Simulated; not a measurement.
# HfCd: one candidate structure

Aim: relax HfCd from this start, zinc blende type (F-43m, No. 216), and see where it ends.

Program: an electronic-structure code. Level of theory: DFT PBE, scalar-relativistic, plane waves, PAW. These are calculated values, not measurements.

**1. The structure to begin with**

It takes space group F-43m (No. 216, cubic). The conventional cell has a = 5.646 Å, b = 5.646 Å, c = 5.646 Å, α = 90.00°, β = 90.00°, γ = 90.00°. Hf (site symmetry -43m) is surrounded by 4 Cd at 2.44 Å. Cd (site symmetry -43m) is surrounded by 4 Hf at 2.44 Å.

Coordinates:

```cif
data_structure
_symmetry_space_group_name_H-M 'F-43m'
_symmetry_Int_Tables_number 216
_cell_length_a 5.6464
_cell_length_b 5.6464
_cell_length_c 5.6464
_cell_angle_alpha 90.000
_cell_angle_beta 90.000
_cell_angle_gamma 90.000
_cell_volume 180.02
loop_
_atom_site_label
_atom_site_type_symbol
_atom_site_symmetry_multiplicity
_atom_site_Wyckoff_symbol
_atom_site_fract_x
_atom_site_fract_y
_atom_site_fract_z
_atom_site_occupancy
Hf1 Hf 4 a 0.00000 0.00000 0.00000 1
Cd1 Cd 4 c 0.25000 0.25000 0.25000 1
```

**2. A first look at the start**

input.yaml

```yaml
crystal:
  lattice:
    - [0.0, 2.823224595, 2.823224595]
    - [2.823224595, 0.0, 2.823224595]
    - [2.823224595, 2.823224595, 0.0]
  atoms:
    - { symbol: Hf, position: [0.0, 0.0, 0.0] }
    - { symbol: Cd, position: [0.75, 0.75, 0.75] }
basis:
  ecutwfc: 420
kpoints:
  mp_grid: { grid: [6, 6, 6] }
hamiltonian:
  xc: pbe
scf:
  occupations: { method: gaussian, width: 0.1 }
  lower_state_search: "off"
output:
  forces: true
  stress: true
  eigenvalues: true
```

Launch:

```
$ dft run input.yaml --threads 1 --pin off --max-ram 2560MiB --backend cpu --events-out ev --progress --plain --runs-dir out
```

What it wrote, cut to the lines that bear on the results:

```text
Warning: RAYON_NUM_THREADS=1 ignored (pool sized by the plan → 1); use --threads N
[...]
Pseudopotentials: kind: paw
Pseudopotential: Hf, paw, valence charge 26, recommended cutoff 420 eV (normal), Hf.paw
Pseudopotential: Cd, paw, valence charge 20, recommended cutoff 420 eV (normal), Cd.paw
Functional definition: PBE
[...]
Crystal: 2 atoms, lattice volume = 45.006 Å³
Basis set: ecut = 420 eV, 893 PW (Γ), exchange–correlation on 54×54×54 points (8 copies of the dense FFT grid, shifted against one another)
Bands: 28, of which v1, the nominal top of the filled ones, is band 23 counted from 1 (22 counted from 0)
Symmetry: 24 space group operations
Space group: F-43m (ITA 216), of the structure as read, at distance tolerance 3.6e-5 Å
[...]
SCF iter   8: F=-23970.909661 eV  HF=-23970.909661 eV  |F-HF|=1.03e-8  |Δ(HF+E_count)|=   2.50e-7  Δρ=9.59e-6  dr2=3.62e-8  ethr=2.17e-10  ⟨swp⟩=6.3  Hψ=1927  notcnv=0
[...]
SCF converged after 8 iterations
Free energy (F): -23970.909661 eV
[...]
E sigma→0 (E₀):  -23970.899486 eV
Entropy (-TS):   -0.020350 eV (-10.175 meV/atom)
Fermi energy:    16.623066 eV
[...]
--- Forces (eV/Å), atoms counted from 1 ---
  atom   1  Hf    -0.00000000     0.00000000     0.00000000
  atom   2  Cd     0.00000000     0.00000000    -0.00000000
[...]
--- Stress (GPa, compression-positive) ---
       38.957945      -0.000000      -0.000000
       -0.000000      38.957945      -0.000000
       -0.000000      -0.000000      38.957945
  P = ⅓ Tr σ = 38.9579 GPa (389.579 kbar)
--- Band table (eV; the first three rows and the last of 16) ---
[... band rows left out ...]
[...]
```

It took 2.3 s on 1 thread of Arm Neoverse V1, shared host; peak memory 0.31 GiB.

Read-out: pressure 39.0 GPa, largest force 0.00 eV/Å, gap on this mesh none (metal). With stress or forces this large, a rough relaxation on a coarse mesh goes ahead of the careful one.

**3. A loose first relaxation**

Edit input.yaml of step 2 so:

```diff
@@ -21 +21,6 @@
   eigenvalues: true
+relax:
+  adjacent_minimum: "off"
+  f_tol: 0.04
+  max_steps: 70
+  cell: { stress_tol: 0.4 }
```

Launch:

```
$ dft run input.yaml --threads 1 --pin off --max-ram 2560MiB --backend cpu --events-out ev --progress --plain --runs-dir out
```

What it wrote:

```text
Warning: RAYON_NUM_THREADS=1 ignored (pool sized by the plan → 1); use --threads N
Engine: dft, aarch64-unknown-linux-gnu
Pseudopotentials: kind: paw
Pseudopotential: Hf, paw, valence charge 26, recommended cutoff 420 eV (normal), Hf.paw
Pseudopotential: Cd, paw, valence charge 20, recommended cutoff 420 eV (normal), Cd.paw
Functional definition: PBE
  parameter kappa = 0.804
  parameter beta = 0.06672455060314922
  exchange = pbe_x(kappa = kappa, mu = beta*pi^2/3)
  correlation = pbe_c(beta = beta)
Crystal: 2 atoms, lattice volume = 45.006 Å³
Basis set: ecut = 420 eV, 893 PW (Γ), exchange–correlation on 54×54×54 points (8 copies of the dense FFT grid, shifted against one another)
Bands: 28, of which v1, the nominal top of the filled ones, is band 23 counted from 1 (22 counted from 0)
Symmetry: 24 space group operations
Space group: F-43m (ITA 216), of the structure as read, at distance tolerance 3.6e-5 Å
k-points: 16 of 216 (time reversal used)
Non-local potential: Hf, projectors of the file, l = 0: 3, l = 1: 2, l = 2: 2, l = 3: 3
Non-local potential: Cd, projectors of the file, l = 0: 3, l = 1: 2, l = 2: 2, l = 3: 1
PAW form: soft (Blöchl's): semilocal exchange-correlation on the pseudo side does not see the compensation charge
PAW one-centre angular grid: Hf, 590 points (default); XC on 64 Gauss nodes
PAW one-centre angular grid: Cd, 590 points (default); XC on 64 Gauss nodes
Initial density: superposition of atomic densities (neutral atoms: chi_scale 0, normalization atom), corrected by the library's trained network
Initial wavefunctions: pseudopotential atomic-orbital guess
Functional: x = pbe(κ = 0.804, μ = 0.2195149727645171), c = pbe(β = 0.06672455060314922)
SCF iter   1: F=—  HF=-23970.917800 eV  |F-HF|=—  |Δ(HF+E_count)|=         —  Δρ=5.09e-3  dr2=2.16e-2  ethr=1.77e-3  ⟨swp⟩=5.6  Hψ=1700  notcnv=0
preconditioner: auto → Kerker (q_TF=auto, 2.738 Å⁻¹)  [metal: Δε(μ)=0.015 eV  Ē_g=16.329 eV  σ=0.100 eV  W_gap=0.08  n_scr=14 (ndim 8)  ℏωp=33.2 eV  f_vac=0.000  D(μ)=3.92/eV (n_scr^D=58)]
SCF iter   2: F=—  HF=-23970.912345 eV  |F-HF|=—  |Δ(HF+E_count)|=   5.45e-3  Δρ=3.33e-3  dr2=9.71e-3  ethr=4.69e-5  ⟨swp⟩=1.9  Hψ=608  notcnv=0
SCF iter   3: F=—  HF=-23970.910229 eV  |F-HF|=—  |Δ(HF+E_count)|=   2.12e-3  Δρ=9.83e-4  dr2=6.86e-4  ethr=2.11e-5  ⟨swp⟩=2.0  Hψ=693  notcnv=0
SCF iter   4: F=—  HF=-23970.909695 eV  |F-HF|=—  |Δ(HF+E_count)|=   5.34e-4  Δρ=6.63e-4  dr2=2.87e-4  ethr=1.49e-6  ⟨swp⟩=2.0  Hψ=750  notcnv=0
SCF iter   5: F=—  HF=-23970.909679 eV  |F-HF|=—  |Δ(HF+E_count)|=   1.65e-5  Δρ=4.75e-4  dr2=7.71e-5  ethr=6.25e-7  ⟨swp⟩=2.0  Hψ=749  notcnv=0
SCF iter   6: F=—  HF=-23970.909658 eV  |F-HF|=—  |Δ(HF+E_count)|=   2.01e-5  Δρ=1.01e-4  dr2=4.57e-6  ethr=1.68e-7  ⟨swp⟩=2.0  Hψ=797  notcnv=0
SCF iter   7: F=—  HF=-23970.909660 eV  |F-HF|=—  |Δ(HF+E_count)|=   2.06e-6  Δρ=3.70e-5  dr2=4.66e-7  ethr=9.94e-9  ⟨swp⟩=2.0  Hψ=750  notcnv=0
SCF iter   8: F=-23970.909661 eV  HF=-23970.909661 eV  |F-HF|=1.03e-8  |Δ(HF+E_count)|=   2.50e-7  Δρ=9.59e-6  dr2=3.62e-8  ethr=2.17e-10  ⟨swp⟩=6.3  Hψ=1927  notcnv=0
SCF 1 converged in 8 iterations: F = -23970.909661 eV  dr2 = 3.62e-8
relax step   1: F+E_penalty+E_count = -23970.90966069 eV  Δ(F+E_penalty+E_count) = +0.000e0 eV  max|allowed force component| = 2.024e-16 eV/Å  Δτ_max = 0.0000 Å  P = +38.958 GPa  Ω = 45.006 Å³  (8 SCF iters, dr2 threshold 1.00e-7 eV, accepted)
Crystal: 2 atoms, lattice volume = 51.914 Å³
Basis set: ecut = 420 eV, 965 PW (Γ), exchange–correlation on 54×54×54 points (8 copies of the dense FFT grid, shifted against one another)
Initial density: handed on by an earlier stage of this run
Initial wavefunctions: those handed on with the density
iter 1 solved again at ethr=4.61e-4 eV; its pass at ethr=3.10e-3 eV (dr2=2.12e-1 eV) is discarded
SCF iter   1: F=—  HF=-23972.146209 eV  |F-HF|=—  |Δ(HF+E_count)|=         —  Δρ=1.54e-2  dr2=2.12e-1  ethr=4.61e-4  ⟨swp⟩=1.1  Hψ=2596  notcnv=0
preconditioner: auto → LDOS  [metal: Δε(μ)=0.047 eV  Ē_g=15.879 eV  σ=0.100 eV  W_gap=0.26  n_scr=14 (ndim 8)  ℏωp=30.9 eV  f_vac=0.015  D(μ)=4.04/eV (n_scr^D=58)  β→1.0]
SCF iter   2: F=—  HF=-23972.106423 eV  |F-HF|=—  |Δ(HF+E_count)|=   3.98e-2  Δρ=1.63e-2  dr2=9.85e-2  ethr=4.60e-4  ⟨swp⟩=2.2  Hψ=898  notcnv=0
SCF iter   3: F=—  HF=-23972.084066 eV  |F-HF|=—  |Δ(HF+E_count)|=   2.24e-2  Δρ=5.10e-3  dr2=2.42e-2  ethr=2.14e-4  ⟨swp⟩=2.0  Hψ=903  notcnv=0  defer=1
SCF iter   4: F=—  HF=-23972.079211 eV  |F-HF|=—  |Δ(HF+E_count)|=   4.86e-3  Δρ=2.13e-3  dr2=5.05e-3  ethr=5.27e-5  ⟨swp⟩=2.2  Hψ=578  notcnv=0  defer=1
SCF iter   5: F=—  HF=-23972.078454 eV  |F-HF|=—  |Δ(HF+E_count)|=   7.56e-4  Δρ=1.07e-3  dr2=4.14e-4  ethr=1.10e-5  ⟨swp⟩=2.0  Hψ=789  notcnv=0  defer=1
SCF iter   6: F=—  HF=-23972.077789 eV  |F-HF|=—  |Δ(HF+E_count)|=   6.66e-4  Δρ=2.16e-4  dr2=2.84e-5  ethr=9.00e-7  ⟨swp⟩=2.0  Hψ=765  notcnv=0  defer=1
SCF iter   7: F=—  HF=-23972.077765 eV  |F-HF|=—  |Δ(HF+E_count)|=   2.33e-5  Δρ=5.73e-5  dr2=2.53e-6  ethr=6.18e-8  ⟨swp⟩=2.0  Hψ=758  notcnv=0  defer=1
SCF iter   8: F=-23972.077766 eV  HF=-23972.077766 eV  |F-HF|=8.50e-8  |Δ(HF+E_count)|=   6.54e-7  Δρ=1.06e-5  dr2=7.18e-8  ethr=4.35e-10  ⟨swp⟩=5.8  Hψ=2436  notcnv=0
SCF 2 converged in 8 iterations: F = -23972.077766 eV  dr2 = 7.18e-8
relax step   2: F+E_penalty+E_count = -23972.07776590 eV  Δ(F+E_penalty+E_count) = -1.168e0 eV  max|allowed force component| = 1.665e-16 eV/Å  Δτ_max = 0.0000 Å  P = +17.660 GPa  Ω = 51.914 Å³  energy of the carried Pulay correction = -2.881e-3 eV  (8 SCF iters, dr2 threshold 2.00e-7 eV, accepted)
Crystal: 2 atoms, lattice volume = 59.450 Å³
Basis set: ecut = 420 eV, 1211 PW (Γ), exchange–correlation on 54×54×54 points (8 copies of the dense FFT grid, shifted against one another)
iter 1 solved again at ethr=3.71e-4 eV; its pass at ethr=3.10e-3 eV (dr2=1.71e-1 eV) is discarded
SCF iter   1: F=—  HF=-23972.641042 eV  |F-HF|=—  |Δ(HF+E_count)|=         —  Δρ=1.29e-2  dr2=1.71e-1  ethr=3.71e-4  ⟨swp⟩=1.0  Hψ=2548  notcnv=0
preconditioner: auto → LDOS  [metal: Δε(μ)=0.038 eV  Ē_g=11.886 eV  σ=0.100 eV  W_gap=0.21  n_scr=14 (ndim 8)  ℏωp=26.4 eV  f_vac=0.044  D(μ)=4.38/eV (n_scr^D=58)  β→1.0]
SCF iter   2: F=—  HF=-23972.616129 eV  |F-HF|=—  |Δ(HF+E_count)|=   2.49e-2  Δρ=1.51e-2  dr2=9.69e-2  ethr=3.71e-4  ⟨swp⟩=2.1  Hψ=897  notcnv=0
SCF iter   3: F=—  HF=-23972.591110 eV  |F-HF|=—  |Δ(HF+E_count)|=   2.50e-2  Δρ=3.56e-3  dr2=1.59e-2  ethr=2.11e-4  ⟨swp⟩=2.0  Hψ=901  notcnv=0  defer=2
SCF iter   4: F=—  HF=-23972.587936 eV  |F-HF|=—  |Δ(HF+E_count)|=   3.17e-3  Δρ=1.61e-3  dr2=3.12e-3  ethr=3.46e-5  ⟨swp⟩=1.9  Hψ=505  notcnv=0  defer=2
SCF iter   5: F=—  HF=-23972.587868 eV  |F-HF|=—  |Δ(HF+E_count)|=   6.80e-5  Δρ=9.42e-4  dr2=3.49e-4  ethr=6.79e-6  ⟨swp⟩=2.0  Hψ=803  notcnv=0  defer=2
SCF iter   6: F=—  HF=-23972.587232 eV  |F-HF|=—  |Δ(HF+E_count)|=   6.37e-4  Δρ=1.70e-4  dr2=1.57e-5  ethr=7.60e-7  ⟨swp⟩=2.0  Hψ=753  notcnv=0  defer=2
SCF iter   7: F=—  HF=-23972.587201 eV  |F-HF|=—  |Δ(HF+E_count)|=   3.10e-5  Δρ=5.02e-5  dr2=1.74e-6  ethr=3.41e-8  ⟨swp⟩=2.0  Hψ=770  notcnv=0  defer=2
SCF iter   8: F=—  HF=-23972.587202 eV  |F-HF|=—  |Δ(HF+E_count)|=   1.16e-6  Δρ=9.42e-6  dr2=7.84e-8  ethr=4.35e-10  ⟨swp⟩=5.5  Hψ=2279  notcnv=0
SCF iter   9: F=-23972.587202 eV  HF=-23972.587202 eV  |F-HF|=1.49e-8  |Δ(HF+E_count)|=   1.02e-7  Δρ=2.44e-6  dr2=3.05e-9  ethr=1.71e-10  ⟨swp⟩=5.1  Hψ=1660  notcnv=0
SCF 3 converged in 9 iterations: F = -23972.587202 eV  dr2 = 3.05e-9
relax step   3: F+E_penalty+E_count = -23972.58720160 eV  Δ(F+E_penalty+E_count) = -5.094e-1 eV  max|allowed force component| = 1.550e-16 eV/Å  Δτ_max = 0.0000 Å  P = +5.340 GPa  Ω = 59.450 Å³  energy of the carried Pulay correction = -5.592e-3 eV  (9 SCF iters, dr2 threshold 2.00e-7 eV, accepted)
[... 13 lines left out ...]
relax step   4: F+E_penalty+E_count = -23972.66519822 eV  Δ(F+E_penalty+E_count) = -7.800e-2 eV  max|allowed force component| = 1.156e-16 eV/Å  Δτ_max = 0.0000 Å  P = +0.506 GPa  Ω = 63.950 Å³  energy of the carried Pulay correction = -7.036e-3 eV  (8 SCF iters, dr2 threshold 2.00e-7 eV, accepted)
[... 11 lines left out ...]
relax step   5: F+E_penalty+E_count = -23972.66584215 eV  Δ(F+E_penalty+E_count) = -6.439e-4 eV  max|allowed force component| = 1.619e-16 eV/Å  Δτ_max = 0.0000 Å  P = -0.054 GPa  Ω = 64.536 Å³  energy of the carried Pulay correction = -7.216e-3 eV  (6 SCF iters, dr2 threshold 2.00e-7 eV, accepted)
[... 13 lines left out ...]
relax step   6: F+E_penalty+E_count = -23972.69846085 eV  Δ(F+E_penalty+E_count) = -3.262e-2 eV  max|allowed force component| = 1.295e-16 eV/Å  Δτ_max = 0.0000 Å  P = +1.061 GPa  Ω = 64.536 Å³  stress off target by 1.06e0 GPa  SCF on the basis re-selected at this cell (its energy is not comparable with the rows above)  (8 SCF iters)
[... 12 lines left out ...]
relax step   7: F+E_penalty+E_count = -23972.70293064 eV  Δ(F+E_penalty+E_count) = -4.470e-3 eV  max|allowed force component| = 1.527e-16 eV/Å  Δτ_max = 0.0000 Å  P = +0.291 GPa  Ω = 65.665 Å³  energy of the carried Pulay correction = -2.498e-4 eV  (7 SCF iters, dr2 threshold 2.00e-7 eV, accepted)
iter 1 solved again at ethr=4.28e-8 eV; its pass at ethr=3.10e-3 eV (dr2=1.97e-5 eV) is discarded
SCF iter   1: F=—  HF=-23972.703156 eV  |F-HF|=—  |Δ(HF+E_count)|=         —  Δρ=3.40e-5  dr2=1.38e-7  ethr=4.28e-8  ⟨swp⟩=3.1  Hψ=2787  notcnv=0
preconditioner: auto → LDOS  [metal: Δε(μ)=0.028 eV  Ē_g=11.477 eV  σ=0.100 eV  W_gap=0.16  n_scr=14 (ndim 8)  ℏωp=25.1 eV  f_vac=0.087  D(μ)=4.97/eV (n_scr^D=58)  β→1.0]
SCF iter   2: F=—  HF=-23972.703175 eV  |F-HF|=—  |Δ(HF+E_count)|=   1.88e-5  Δρ=2.04e-5  dr2=1.83e-7  ethr=2.99e-10  ⟨swp⟩=2.6  Hψ=860  notcnv=0
SCF iter   3: F=—  HF=-23972.703175 eV  |F-HF|=—  |Δ(HF+E_count)|=   2.84e-7  Δρ=5.23e-6  dr2=1.22e-8  ethr=2.99e-10  ⟨swp⟩=2.4  Hψ=800  notcnv=0
SCF iter   4: F=—  HF=-23972.703175 eV  |F-HF|=—  |Δ(HF+E_count)|=   1.07e-8  Δρ=1.95e-6  dr2=1.47e-9  ethr=2.66e-11  ⟨swp⟩=2.0  Hψ=756  notcnv=0
SCF iter   5: F=—  HF=-23972.703175 eV  |F-HF|=—  |Δ(HF+E_count)|=   1.15e-9  Δρ=1.71e-6  dr2=1.42e-9  ethr=2.78e-12  ⟨swp⟩=4.9  Hψ=1564  notcnv=0
SCF iter   6: F=-23972.703175 eV  HF=-23972.703175 eV  |F-HF|=1.82e-11  |Δ(HF+E_count)|=  2.44e-10  Δρ=2.33e-7  dr2=2.63e-11  ethr=2.78e-12  ⟨swp⟩=2.3  Hψ=1677  notcnv=0
SCF 8 converged in 6 iterations: F = -23972.703175 eV  dr2 = 2.63e-11
relax step   8: F+E_penalty+E_count = -23972.70317473 eV  Δ(F+E_penalty+E_count) = -2.441e-4 eV  max|allowed force component| = 1.527e-16 eV/Å  Δτ_max = 0.0000 Å  P = +0.288 GPa  Ω = 65.665 Å³  stress off target by 2.88e-1 GPa  SCF on the basis re-selected at this cell (its energy is not comparable with the rows above)  (6 SCF iters)
basis re-selected at this cell: Δ(F+E_penalty+E_count) = -2.441e-4 eV, ΔP = -0.003 GPa vs the last step (what re-selecting the basis moved, of the pressure what is left beyond the Pulay correction that the steps carried, after the strain that the cell walked since its last selection, with what the two solves' SCF thresholds leave and, on support functions, any second-order correction that the steps lacked; it is no measure of the basis error at this ecutwfc). This SCF's stress stands 2.88e-1 GPa from its target on what of the cell is left free (relax.cell.stress_tol is 4.00e-1 GPa) and its largest allowed force component is 1.53e-16 eV/Å (relax.f_tol is 4.00e-2 eV/Å): within both
SCF converged after 6 iterations
Free energy (F): -23972.703175 eV
Harris-Foulkes:  -23972.703175 eV  (|F-HF|=1.82e-11)
Internal energy: -23972.678330 eV  (E = F + TS)
E sigma→0 (E₀):  -23972.690752 eV
Entropy (-TS):   -0.024845 eV (-12.422 meV/atom)
Fermi energy:    10.384625 eV
--- Per-component energies (eV) ---
  E_band       = -715.321719
  E_kinetic    = 924.837593
  E_local      = -10604.509643  (includes V_loc(G=0)·N_el)
  E_nonlocal   = -1215.654735
  E_hartree    = 4886.937435
  E_xc         = -474.970709
  E_vxc        = -485.335403  (∫ρ·V_xc dr)
  E_paw        = -11005.475062  (= ΣΔE_a)
  E_vpaw       = 891.465856  (= ΣTr[D̂ρ^β])
  E_aug_tail   = 0.000012  (compensation charges beyond the density's cutoff)
  E_ewald      = -6483.843221
  E_smearing   = -0.024845  (= −TS)
  E_closure    = -0.000000  (closes the sum)
  Σ components = -23972.703175   (vs F -23972.703175, Δ=0.00e0)
--- Forces (eV/Å), atoms counted from 1 ---
  atom   1  Hf    -0.00000000    -0.00000000     0.00000000
  atom   2  Cd     0.00000000     0.00000000    -0.00000000
  max |Σ_I F_I| component: 2.13e-16 eV/Å
--- Stress (GPa, compression-positive) ---
        0.288162       0.000000       0.000000
        0.000000       0.288162      -0.000000
        0.000000      -0.000000       0.288162
  P = ⅓ Tr σ = 0.2882 GPa (2.882 kbar)
--- Band table (eV; the first three rows and the last of 16) ---
  k-point 0: bands = ["-92.6241", "-53.6500", "-53.6500", "-53.6500", "-52.7986", "-21.4066", "-21.4066", "-21.4066", "-2.7699", "-2.7699", "-2.7699", "-2.7600", "-2.7600", "-2.7600", "-2.7597", "1.4736", "1.4736", "1.4736", "1.5263", "1.5263", "4.0220", "10.0990", "10.0990", "10.0990", "11.9223", "11.9223", "16.5058", "18.1493"]
  k-point 1: bands = ["-92.6241", "-53.6507", "-53.6501", "-53.6501", "-52.7979", "-21.4095", "-21.4069", "-21.4069", "-2.7706", "-2.7699", "-2.7699", "-2.7611", "-2.7611", "-2.7600", "-2.7600", "1.4549", "1.4643", "1.4643", "1.5419", "1.5419", "4.3636", "9.7193", "10.2190", "10.2190", "11.8423", "11.8423", "15.6467", "17.0630"]
  k-point 2: bands = ["-92.6241", "-53.6520", "-53.6501", "-53.6501", "-52.7965", "-21.4153", "-21.4074", "-21.4074", "-2.7720", "-2.7698", "-2.7698", "-2.7634", "-2.7634", "-2.7604", "-2.7599", "1.4161", "1.4642", "1.4642", "1.5550", "1.5550", "5.2612", "8.9589", "10.3634", "10.3634", "11.9327", "11.9327", "13.0911", "16.3248"]
  k-point 15: bands = ["-92.6241", "-53.6533", "-53.6502", "-53.6501", "-52.7949", "-21.4169", "-21.4117", "-21.4096", "-2.7717", "-2.7715", "-2.7697", "-2.7659", "-2.7634", "-2.7634", "-2.7603", "1.3840", "1.4484", "1.4526", "1.5492", "1.6012", "6.9498", "8.4938", "9.9816", "10.6065", "11.7354", "12.0385", "12.2527", "13.0168"]
--- Relaxed structure (6 steps of the walk, 6 accepted, 2 SCFs on fresh bases) ---
  F+E_penalty+E_count = -23972.70317473 eV   max|allowed force component| = 1.527e-16 eV/Å   (the final SCF, on the basis selected at the relaxed cell)
  cell:  # Å, volume = 65.6646 Å³
    - [-6.797998315639554e-33, 3.202091434478372, 3.202091434478372]
    - [3.202091434478372, 7.253513455001042e-33, 3.202091434478372]
    - [3.202091434478372, 3.202091434478372, -1.4149885376036925e-33]
  atoms:
    - { symbol: Hf, position: [2.796912716746741e-33, -1.8873476056095893e-33, -2.06926062783702e-33] }
    - { symbol: Cd, position: [0.7500000000000001, 0.7500000000000001, 0.7500000000000001] }
```

Run time: 24 s. Hardware: 1 thread of Arm Neoverse V1, shared host; peak memory 0.35 GiB.

Relaxation path:

```
step  energy from step 1 (eV/cell)  largest force component (eV/Å)  pressure (GPa)  volume (Å³)
   1                        0.0000                          0.0000           38.96        45.01
   2                       -1.1681                          0.0000           17.66        51.91
   3                       -1.6775                          0.0000            5.34        59.45
   4                       -1.7555                          0.0000            0.51        63.95
   5                       -1.7562                          0.0000           -0.05        64.54
   6                       -1.7888                          0.0000            1.06        64.54
   7                       -1.7933                          0.0000            0.29        65.66
   8                       -1.7935                          0.0000            0.29        65.66
```

Step 1 is the start. Steps 6, 8 each repeat the geometry before them on a plane-wave basis chosen anew, so the energy can jump there without any move.

Lengths and angles in the start's conventional setting:

|  | before | after | change |
| --- | --- | --- | --- |
| a (Å) | 5.646 | 6.404 | +13.4 % |
| b (Å) | 5.646 | 6.404 | +13.4 % |
| c (Å) | 5.646 | 6.404 | +13.4 % |
| volume (Å³/atom) | 22.50 | 32.83 | +45.9 % |
| shortest distance (Å) | 2.445 | 2.773 | +13.4 % |
| space group (0.01 Å) | F-43m | F-43m | same |

Forces and stress were held to the start's 24 operations: a distortion of lower symmetry was not tested.

(Continued in part 2 of 3.)
